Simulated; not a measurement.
**CH6GeS (SMILES C[S][GeH3]): MP2/x2c-SVPall (sfX2C, density fitting with def2-universal-jkfit, aug-cc-pVTZ-rifit for correlation)**

What is the energy difference between two shapes of CH6GeS at MP2/x2c-SVPall (sfX2C, density fitting with def2-universal-jkfit, aug-cc-pVTZ-rifit for correlation)? 

The calculation is run with an electronic-structure code.

### 1 The molecule

The species is CH6GeS (9 atoms), typed as a singlet with charge 0. As SMILES, `C[S][GeH3]`. The shape is that of a PBE0-D4/def2-TZVP optimisation.

Bond lengths: C1–S2 1.813 Å, S2–Ge3 2.212 Å, C1–H4 1.090 Å, C1–H5 1.090 Å, C1–H6 1.090 Å, Ge3–H7 1.533 Å, Ge3–H8 1.540 Å, Ge3–H9 1.540 Å. Some angles: C1–S2–Ge3 99.2°, S2–C1–H4 111.3°, S2–C1–H5 106.7°, S2–C1–H6 111.3°, S2–Ge3–H7 106.6°, S2–Ge3–H8 109.9°, S2–Ge3–H9 109.9°, H4–C1–H5 108.7°, H4–C1–H6 109.9°, H5–C1–H6 108.7°.

### 2 Energy and forces at MP2/x2c-SVPall (sfX2C, density fitting with def2-universal-jkfit, aug-cc-pVTZ-rifit for correlation)

molecule.yaml

```yaml
crystal:
  periodic: [false, false, false]
  atoms:
    - {symbol: C, position_ang: [-0.731400, 1.034600, -0.884800]}
    - {symbol: S, position_ang: [0.995800, 0.493000, -0.775100]}
    - {symbol: Ge, position_ang: [0.793200, -1.010500, 0.834400]}
    - {symbol: H, position_ang: [-1.388400, 0.211200, -1.166300]}
    - {symbol: H, position_ang: [-0.772000, 1.796300, -1.663400]}
    - {symbol: H, position_ang: [-1.069500, 1.475300, 0.053600]}
    - {symbol: H, position_ang: [2.192100, -1.592900, 1.068400]}
    - {symbol: H, position_ang: [-0.191300, -2.112600, 0.401600]}
    - {symbol: H, position_ang: [0.260000, -0.340700, 2.114300]}
basis:
  gaussian:
    orbitals: x2c-SVPall.json
    fitting: {mean_field: def2-universal-jkfit, correlation: aug-cc-pVTZ-rifit.json}
hamiltonian: {pseudopotentials: {relativity: scalar}}
correlation: {method: mp2, electrons: all}
output: {forces: true}
```

The basis set x2c-SVPall is read from a file made from the Basis Set Exchange's data (not shown).

The run is started by

```bash
$ dft run molecule.yaml --threads 1 --pin off --max-ram 2610MiB --events-out events.jsonl --progress --plain --runs-dir runs
```

The log of the run (excerpt; [...] marks lines left out):

```text
Warning: RAYON_NUM_THREADS=1 ignored (pool sized by the plan → 1); use --threads N
Functional definition: HF
  name "HF"
[...]
577 factors; integrals over basis functions are off by at most 3.5e-1 eV
720 factors; integrals over basis functions are off by at most 1.4e2 eV
[...]
mean field -69023.39350268 eV, -2536.5629254869 hartree, gradient 8.4e-7 eV, S^2 0.000000; 0 other end points of the search recorded, 0 dependent functions left out
reference -69023.39350268 eV, -2536.5629254869 hartree; 30, 30 occupied and 64, 64 virtual orbitals, 720 factors
second order -15.65684431 eV of doubles, -0.00000000 eV of singles
[...]
Total energy: -69039.05034699 eV, -2537.1383039028 hartree
Relativity: scalar
Atom 0 at    -0.731400     1.034600    -0.884800 Å, force     0.138466    -0.075161     0.047629 eV/Å
Atom 1 at     0.995800     0.493000    -0.775100 Å, force     0.230169    -0.090094     0.032541 eV/Å
Atom 2 at     0.793200    -1.010500     0.834400 Å, force    -0.054753    -0.107074     0.124354 eV/Å
Atom 3 at    -1.388400     0.211200    -1.166300 Å, force    -0.180477    -0.144334    -0.051894 eV/Å
Atom 4 at    -0.772000     1.796300    -1.663400 Å, force    -0.033331     0.147221    -0.144171 eV/Å
Atom 5 at    -1.069500     1.475300     0.053600 Å, force    -0.118803     0.094403     0.176868 eV/Å
Atom 6 at     2.192100    -1.592900     1.068400 Å, force    -0.323990     0.121431    -0.040060 eV/Å
Atom 7 at    -0.191300    -2.112600     0.401600 Å, force     0.224271     0.233763     0.127404 eV/Å
Atom 8 at     0.260000    -0.340700     2.114300 Å, force     0.118448    -0.180156    -0.272672 eV/Å
Dipole moment:    -0.265588    -0.023968     0.094176 e Å
```

Wall time 3.9 s (1 thread of Arm Neoverse V1, shared host); peak memory 0.18 GiB.

### 3 The distorted shape, same level

molecule.yaml

```yaml
crystal:
  periodic: [false, false, false]
  atoms:
    - {symbol: C, position_ang: [-0.729765, 1.072067, -0.885374]}
    - {symbol: S, position_ang: [0.992923, 0.518653, -0.807203]}
    - {symbol: Ge, position_ang: [0.801090, -1.023921, 0.832793]}
    - {symbol: H, position_ang: [-1.408385, 0.217781, -1.139969]}
    - {symbol: H, position_ang: [-0.807141, 1.797863, -1.677321]}
    - {symbol: H, position_ang: [-1.048505, 1.440395, 0.047843]}
    - {symbol: H, position_ang: [2.189162, -1.602167, 1.064740]}
    - {symbol: H, position_ang: [-0.200000, -2.088063, 0.435322]}
    - {symbol: H, position_ang: [0.257917, -0.343321, 2.089064]}
basis:
  gaussian:
    orbitals: x2c-SVPall.json
    fitting: {mean_field: def2-universal-jkfit, correlation: aug-cc-pVTZ-rifit.json}
hamiltonian: {pseudopotentials: {relativity: scalar}}
correlation: {method: mp2, electrons: all}
output: {forces: true}
```

The basis set x2c-SVPall is read from a file made from the Basis Set Exchange's data (not shown).

The run is started by

```bash
$ dft run molecule.yaml --threads 1 --pin off --max-ram 2610MiB --events-out events.jsonl --progress --plain --runs-dir runs
```

The log of the run (excerpt; [...] marks lines left out):

```text
Warning: RAYON_NUM_THREADS=1 ignored (pool sized by the plan → 1); use --threads N
[... 2 set-up lines as earlier in the session ...]
[...]
577 factors; integrals over basis functions are off by at most 3.4e-1 eV
720 factors; integrals over basis functions are off by at most 1.4e2 eV
[...]
mean field -69023.32324576 eV, -2536.5603435928 hartree, gradient 9.3e-7 eV, S^2 0.000000; 0 other end points of the search recorded, 0 dependent functions left out
reference -69023.32324576 eV, -2536.5603435928 hartree; 30, 30 occupied and 64, 64 virtual orbitals, 720 factors
second order -15.64489953 eV of doubles, -0.00000000 eV of singles
[...]
Total energy: -69038.96814529 eV, -2537.1352830462 hartree
Relativity: scalar
Atom 0 at    -0.729765     1.072067    -0.885374 Å, force    -0.158754    -2.157780    -1.012339 eV/Å
Atom 1 at     0.992923     0.518653    -0.807203 Å, force     0.298395    -0.499668     0.402206 eV/Å
Atom 2 at     0.801090    -1.023921     0.832793 Å, force     0.022717     0.664740    -0.304651 eV/Å
Atom 3 at    -1.408385     0.217781    -1.139969 Å, force     0.434299     0.544526     0.032094 eV/Å
Atom 4 at    -0.807141     1.797863    -1.677321 Å, force    -0.046351     0.604761    -0.318030 eV/Å
Atom 5 at    -1.048505     1.440395     0.047843 Å, force    -0.510804     0.974441     1.401128 eV/Å
Atom 6 at     2.189162    -1.602167     1.064740 Å, force    -0.152353     0.053746    -0.030223 eV/Å
Atom 7 at    -0.200000    -2.088063     0.435322 Å, force    -0.010968    -0.124395    -0.091890 eV/Å
Atom 8 at     0.257917    -0.343321     2.089064 Å, force     0.123818    -0.060371    -0.078295 eV/Å
Dipole moment:    -0.256403    -0.062203     0.121853 e Å
```

It took 3.9 s on 1 thread of Arm Neoverse V1, shared host; peak memory 0.18 GiB.

### 4 Outcome

At MP2/x2c-SVPall (sfX2C, density fitting with def2-universal-jkfit, aug-cc-pVTZ-rifit for correlation):

| quantity | value |
| --- | --- |
| first shape: total energy | -2537.13830 Eh |
| first shape: dipole moment (correlated density) | 1.36 D |
| first shape: correlation energy | -575.4 mEh |
| first shape: largest force on an atom | 0.348 eV/Å |
| distorted shape: total energy | -2537.13528 Eh |
| distorted shape: dipole moment (correlated density) | 1.40 D |
| distorted shape: correlation energy | -574.9 mEh |
| distorted shape: largest force on an atom | 2.389 eV/Å |
| energy change with the atoms displaced | 0.082 eV |

**Reading.** With the atoms displaced the energy rises by 0.08 eV (7.9 kJ/mol). The first shape isn't relaxed at this level, so the change isn't measured from a minimum. The largest force (first shape) is 0.35 eV/Å: the shape isn't a stationary point for this species at this level. Mulliken charges (distorted shape) run from -0.26 on S2 to +0.43 on Ge3.
